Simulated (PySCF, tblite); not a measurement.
**CH11GeNSi2: geometry, infrared bands and NMR shifts**

What infrared bands and NMR shifts should CH11GeNSi2 (`C[NH][GeH]([SiH3])[SiH3]`) show?

The runs use tblite 0.8.0 and PySCF 2.14.0, with density-fitted response routines of our own; the level of theory stands in each step. All values are computed, except where a source is named. Atoms count from 0, in the outputs and in this text.

### 1 Starting geometry

16 atoms, charge 0, multiplicity 1; geometry from: force field or distance geometry start.

Bonds of the start (Å): C0–N1 1.44, N1–Ge2 1.87, Ge2–Si3 2.30, Ge2–Si4 2.32, C0–H5 1.12, C0–H6 1.11, C0–H7 1.11, N1–H8 1.05, Ge2–H9 1.55, Si3–H10 1.46, Si3–H11 1.48, Si3–H12 1.47, Si4–H13 1.46, Si4–H14 1.48, Si4–H15 1.47.

### 2 Relaxing the molecule with GFN2-xTB

The job: settings as JSON, then the geometry in Å.

```
{"job": {"kind": "relax", "xc": "GFN2-xTB", "basis": "xTB"}, "charge": 0, "multiplicity": 1}
C     -1.799800    -1.435200    -0.828600
N     -0.586400    -1.444000    -0.047500
Ge     0.453100     0.052800    -0.466300
Si     2.537200    -0.145700     0.477500
Si    -0.564000     1.965500     0.367600
H     -2.412700    -0.521300    -0.615500
H     -1.567500    -1.475300    -1.915300
H     -2.413900    -2.318300    -0.568300
H     -0.842000    -1.360100     0.970700
H      0.588000     0.167200    -2.004100
H      3.342200     1.028200     0.152200
H      2.392500    -0.260600     1.947500
H      3.188900    -1.360600    -0.023800
H     -0.709900     1.840100     1.814400
H      0.274600     3.142000     0.053700
H     -1.888000     2.134400    -0.248300
```

Run with:

```console
$ OMP_NUM_THREADS=1 python probes_run.py task.json out
```

This one command runs all jobs of the session in turn.

Output:

```text
step      E/eV     max force
  0    -436.65101    1.277
  1    -436.71195    0.518
  2    -436.74769    0.716
  3    -436.77768    0.479
  4    -436.80801    0.491
  5    -436.83460    0.554
  6    -436.85805    0.439
  7    -436.88014    0.422
  8    -436.89843    0.363
  9    -436.91020    0.218
 10    -436.91665    0.174
 11    -436.92103    0.167
 12    -436.92590    0.216
 13    -436.93092    0.188
 14    -436.93459    0.135
 15    -436.93680    0.126
 16    -436.93857    0.128
 17    -436.94046    0.123
 18    -436.94252    0.125
 19    -436.94452    0.129
 20    -436.94628    0.101
 21    -436.94794    0.112
 22    -436.94982    0.115
 23    -436.95227    0.171
 24    -436.95538    0.196
 25    -436.95884    0.175
 26    -436.96228    0.171
 27    -436.96562    0.171
 28    -436.96905    0.156
 29    -436.97280    0.149
 30    -436.97644    0.138
 31    -436.97940    0.142
 32    -436.98185    0.190
 33    -436.98406    0.182
 34    -436.98597    0.123
 35    -436.98759    0.099
 36    -436.98891    0.086
 37    -436.99013    0.108
 38    -436.99140    0.135
 39    -436.99260    0.098
 40    -436.99361    0.086
 41    -436.99433    0.056
 42    -436.99480    0.051
 43    -436.99520    0.057
 44    -436.99579    0.072
 45    -436.99643    0.067
 46    -436.99713    0.087
 47    -436.99788    0.080
 48    -436.99865    0.075
 49    -436.99942    0.083
 50    -437.00005    0.071
 51    -437.00059    0.081
 52    -437.00109    0.066
 53    -437.00152    0.046
 54    -437.00180    0.042
 55    -437.00204    0.044
 56    -437.00233    0.053
 57    -437.00272    0.060
 58    -437.00308    0.044
 59    -437.00332    0.037
 60    -437.00348    0.030
 61    -437.00362    0.029
 62    -437.00378    0.030
 63    -437.00392    0.033
 64    -437.00404    0.029
 65    -437.00416    0.031
 66    -437.00427    0.026
 67    -437.00441    0.038
 68    -437.00453    0.042
 69    -437.00464    0.033
 70    -437.00472    0.029
 71    -437.00479    0.025
 72    -437.00484    0.019
 73    -437.00490    0.022
 74    -437.00495    0.024
 75    -437.00500    0.017
 76    -437.00503    0.016
 77    -437.00507    0.018
 78    -437.00513    0.022
 79    -437.00521    0.029
 80    -437.00530    0.027
 81    -437.00537    0.023
 82    -437.00543    0.022
 83    -437.00552    0.026
 84    -437.00564    0.031
 85    -437.00576    0.035
 86    -437.00586    0.033
 87    -437.00594    0.031
 88    -437.00605    0.032
 89    -437.00620    0.032
 90    -437.00633    0.021
 91    -437.00640    0.017
 92    -437.00644    0.017
 93    -437.00650    0.024
 94    -437.00661    0.035
 95    -437.00681    0.038
 96    -437.00695    0.024
 97    -437.00700    0.008
```

Step by step: (not every step is listed)

```
step  energy from step 0 (eV)  largest force (eV/Å)
   0                   0.0000                1.2771
   1                  -0.0609                0.5178
   2                  -0.0967                0.7156
   3                  -0.1267                0.4793
   4                  -0.1570                0.4914
   5                  -0.1836                0.5543
   6                  -0.2070                0.4387
   7                  -0.2291                0.4215
   8                  -0.2474                0.3632
  16                  -0.2876                0.1280
  24                  -0.3044                0.1956
  32                  -0.3308                0.1898
  40                  -0.3426                0.0857
  48                  -0.3476                0.0754
  56                  -0.3513                0.0526
  64                  -0.3530                0.0288
  72                  -0.3538                0.0192
  80                  -0.3543                0.0266
  88                  -0.3550                0.0318
  92                  -0.3554                0.0170
  93                  -0.3555                0.0242
  94                  -0.3556                0.0354
  95                  -0.3558                0.0380
  96                  -0.3559                0.0242
  97                  -0.3560                0.0077
```

Distances of close pairs at the start and the end, largest changes first:

```
   bond  before (Å)  after (Å)  change (Å)
Ge2–Si3       2.296      2.353      +0.057
Ge2–Si4       2.321      2.375      +0.053
  N1–H8       1.053      1.012      -0.041
  C0–H5       1.121      1.098      -0.023
  C0–H6       1.112      1.090      -0.022
 N1–Ge2       1.870      1.850      -0.019
Si4–H14       1.478      1.462      -0.016
  C0–H7       1.107      1.092      -0.014
```

The next job starts from the end point, and lists it.

### 3 Vibrational analysis with GFN2-xTB

The job: settings as JSON, then the geometry in Å.

```
{"job": {"kind": "ir", "xc": "GFN2-xTB", "basis": "xTB"}, "charge": 0, "multiplicity": 1}
C     -1.814305    -1.393733    -0.719581
N     -0.475836    -1.323039    -0.166928
Ge     0.513653     0.229601    -0.351721
Si     2.619457    -0.347492     0.525837
Si    -0.741390     2.159865     0.229505
H     -2.558100    -0.819558    -0.151227
H     -1.782933    -0.997181    -1.734160
H     -2.146521    -2.433425    -0.766442
H     -0.469390    -1.716000     0.766164
H      0.609105     0.247790    -1.887980
H      3.581292     0.729474     0.276677
H      2.544935    -0.528131     1.980445
H      3.162137    -1.579037    -0.045182
H     -1.042797     2.168621     1.665789
H      0.012123     3.376673    -0.070487
H     -2.019029     2.234518    -0.484974
```

Output:

```text
mode    cm-1     km/mol
  1      25.2      0.06
  2      29.3      0.02
  3      68.6      1.43
  4      75.1      0.69
  5      93.5      1.08
  6     124.0      4.81
  7     197.0      5.72
  8     255.2     11.98
  9     309.5      0.70
 10     374.2      3.86
 11     410.7     17.22
 12     435.2      7.73
 13     448.8     20.21
 14     458.0     42.44
 15     498.4    152.12
 16     606.2    213.35
 17     642.9    345.24
 18     714.7    221.94
 19     771.6    824.39
 20     785.9     10.15
 21     790.3     42.54
 22     795.2     14.38
 23     799.8    355.67
 24     804.6    254.01
 25    1050.9     34.75
 26    1092.7     38.26
 27    1114.2     22.39
 28    1341.6     19.28
 29    1421.8      4.38
 30    1493.4      4.80
 31    1503.0      3.22
 32    1733.9    570.10
 33    2210.8      3.06
 34    2216.5    471.52
 35    2228.9    332.27
 36    2235.0    288.70
 37    2258.6    288.26
 38    2264.3    404.34
 39    2866.7     78.19
 40    2959.7     76.79
 41    2997.3     28.74
 42    3380.3     15.39
```

Which atoms move in the most intense modes:

```
cm⁻¹  km/mol                                   atoms
 643   345.2                        H9 56 %, H8 22 %
 772   824.4  H13 16 %, H10 15 %, H11 14 %, H12 13 %
 800   355.7  H11 26 %, H10 25 %, H13 16 %, H14 14 %
1734   570.1                                 H9 99 %
2216   471.5                      H13 51 %, H11 41 %
2229   332.3                                H15 86 %
2235   288.7                                H10 88 %
2264   404.3                      H12 82 %, H14 14 %
```

### 4 Shielding tensors: PBE0/pcSseg-1

Same as in step 3 but for these lines:

```diff
@@ -1,2 +1,2 @@
-{"job": {"kind": "ir", "xc": "GFN2-xTB", "basis": "xTB"}, "charge": 0, "multiplicity": 1}
+{"job": {"kind": "nmr", "xc": "PBE0", "basis": "pcSseg-1"}, "charge": 0, "multiplicity": 1}
 C     -1.814305    -1.393733    -0.719581
```

Method: GIAO PBE0/pcSseg-1 NMR shielding, non-relativistic, gas phase.

Output:

```text
coarse grid: 57736 points
cycle   1  E = -2754.5039789801  dE = -6.401e-01  |g| = 9.066e-01  |ddm| = 3.566e+00
cycle   2  E = -2754.4319588623  dE =  7.202e-02  |g| = 1.031e+00  |ddm| = 1.166e+00
cycle   3  E = -2754.5663304616  dE = -1.344e-01  |g| = 1.879e-01  |ddm| = 8.979e-01
cycle   4  E = -2754.5736668482  dE = -7.336e-03  |g| = 6.003e-02  |ddm| = 1.949e-01
cycle   5  E = -2754.5742255419  dE = -5.587e-04  |g| = 8.593e-03  |ddm| = 5.540e-02
cycle   6  E = -2754.5742416737  dE = -1.613e-05  |g| = 1.611e-03  |ddm| = 1.282e-02
cycle   7  E = -2754.5742425443  dE = -8.706e-07  |g| = 2.794e-04  |ddm| = 3.126e-03
final grid: 118184 points
cycle   8  E = -2754.5742464231  dE = -3.073e-08  |g| = 2.458e-04  |ddm| = 1.314e-03
cycle   9  E = -2754.5742464204  dE =  2.651e-09  |g| = 2.864e-04  |ddm| = 5.586e-04
cycle  10  E = -2754.5742464395  dE = -1.907e-08  |g| = 3.128e-05  |ddm| = 2.730e-04
cycle  11  E = -2754.5742464396  dE = -1.119e-10  |g| = 4.381e-06  |ddm| = 2.800e-05
converged SCF energy = -2754.5742464396

GIAO shielding tensors (ppm)
atom      isotropic    diamagn.    paramagn.     s11        s22        s33       span
  0 C      147.903     244.867     -96.964    125.119    133.191    185.399     60.280
  1 N      258.281     325.930     -67.649    218.011    248.768    308.065     90.053
  2 Ge    1461.953    2761.185   -1299.232   1290.852   1386.258   1708.751    417.898
  3 Si     456.971     880.133    -423.162    432.688    459.978    478.248     45.560
  4 Si     466.646     880.752    -414.106    453.230    464.783    481.927     28.697
  5 H       28.840      30.276      -1.437     23.528     27.131     35.860     12.331
  6 H       29.314      30.493      -1.179     25.303     26.933     35.706     10.403
  7 H       28.628      28.298       0.330     23.244     26.003     36.636     13.392
  8 H       32.776      36.027      -3.251     22.078     32.698     43.553     21.475
  9 H       26.782      31.456      -4.674     20.819     22.516     37.011     16.192
 10 H       28.151      28.261      -0.111     24.263     25.759     34.430     10.167
 11 H       28.145      28.690      -0.545     24.322     26.146     33.967      9.646
 12 H       27.988      28.337      -0.349     24.108     25.729     34.126     10.018
 13 H       28.202      29.221      -1.019     24.561     25.842     34.203      9.642
 14 H       28.391      28.891      -0.500     24.595     25.952     34.627     10.032
 15 H       27.795      29.145      -1.350     23.797     26.295     33.293      9.495
```

Run time: 33 s. Hardware: 1 thread of Arm Neoverse V1, shared host; peak memory 0.96 GiB.

Shifts follow as δ = σ(reference) − σ, with reference shieldings (ppm) from runs at the same level and on the same kind of geometry: 1H TMS 31.72, 13C TMS 186.9, 29Si TMS 349.2, 15N NH3 267.7, 73Ge GeMe4 1331. The references are single molecules in the gas phase, so shifts against H2O, NH3, PH3, H3PO4 or CFCl3 are not on the usual liquid scales and can be off by tens of ppm. Atoms listed in one row are averaged.

```
                       atoms                                environment  σ (ppm)  δ (ppm)
                          C0                  methyl carbon bonded to N    147.9     39.0
                          H9  hydrogen on a germanium bonded to N, 2 Si    26.78     4.94
H10, H11, H12, H13, H14, H15         hydrogen on a silicon bonded to Ge    28.11     3.61
                  H5, H6, H7    hydrogen on a methyl carbon bonded to N    28.93     2.79
                          H8     hydrogen on a nitrogen bonded to C, Ge    32.78    -1.06
                          N1                nitrogen bonded to C, Ge, H    258.3      9.4
                         Ge2             germanium bonded to N, 2 Si, H     1462     -131
                    Si3, Si4                  silicon bonded to Ge, 3 H    461.8   -112.7
```

The run also stored atomic charges by several schemes (e):

```
   atoms  Mulliken    IAO  Hirshfeld  ESP fit
      C0     -0.10  -0.30      -0.08    -0.11
      N1     -0.73  -0.62      -0.26    -0.64
     Ge2     -0.06   0.35       0.22     0.18
Si3, Si4      0.38   0.30       0.21     0.19
```

Mayer bond orders: C0–N1 0.98, N1–Ge2 0.87, Ge2–Si3 0.91, Ge2–Si4 0.86.

### 5 What came out

| quantity | value |
| --- | --- |
| strongest single infrared mode (GFN2-xTB) | 772 cm⁻¹, 824 km/mol |
| zero-point energy (GFN2-xTB) | 67.0 kcal/mol |
| 13C shifts against TMS (PBE0/pcSseg-1) | 39.0 ppm |
| 1H shifts against TMS (PBE0/pcSseg-1, means over atoms taken as alike) | 4.94, 3.61, 2.79, -1.06 ppm |
| 15N shifts against NH3 (PBE0/pcSseg-1) | 9.4 ppm |
| 73Ge shifts against GeMe4 (PBE0/pcSseg-1) | -131 ppm |
| 29Si shifts against TMS (PBE0/pcSseg-1, means over atoms taken as alike) | -112.7 ppm |

What this shows: The optimisation took 97 steps and gained 0.356 eV; among the close pairs (by a distance rule), Ge2–Si3 changed most, from 2.296 to 2.353 Å. All 42 modes are real, so the xTB geometry is a minimum. The strongest single mode, at 772 cm⁻¹, has its largest shares on H13, H10, H11 and H12 (the list is cut at 4 atoms). Unscaled tight-binding wavenumbers are off by several per cent, some by more. Its intensities can rank the bands wrongly. At PBE0/pcSseg-1: The widest tensor belongs to Ge2: span 418 ppm, with a paramagnetic part of -1299 ppm. Spin-orbit coupling is left out, which matters for shieldings and couplings at and beside the heavy atoms.
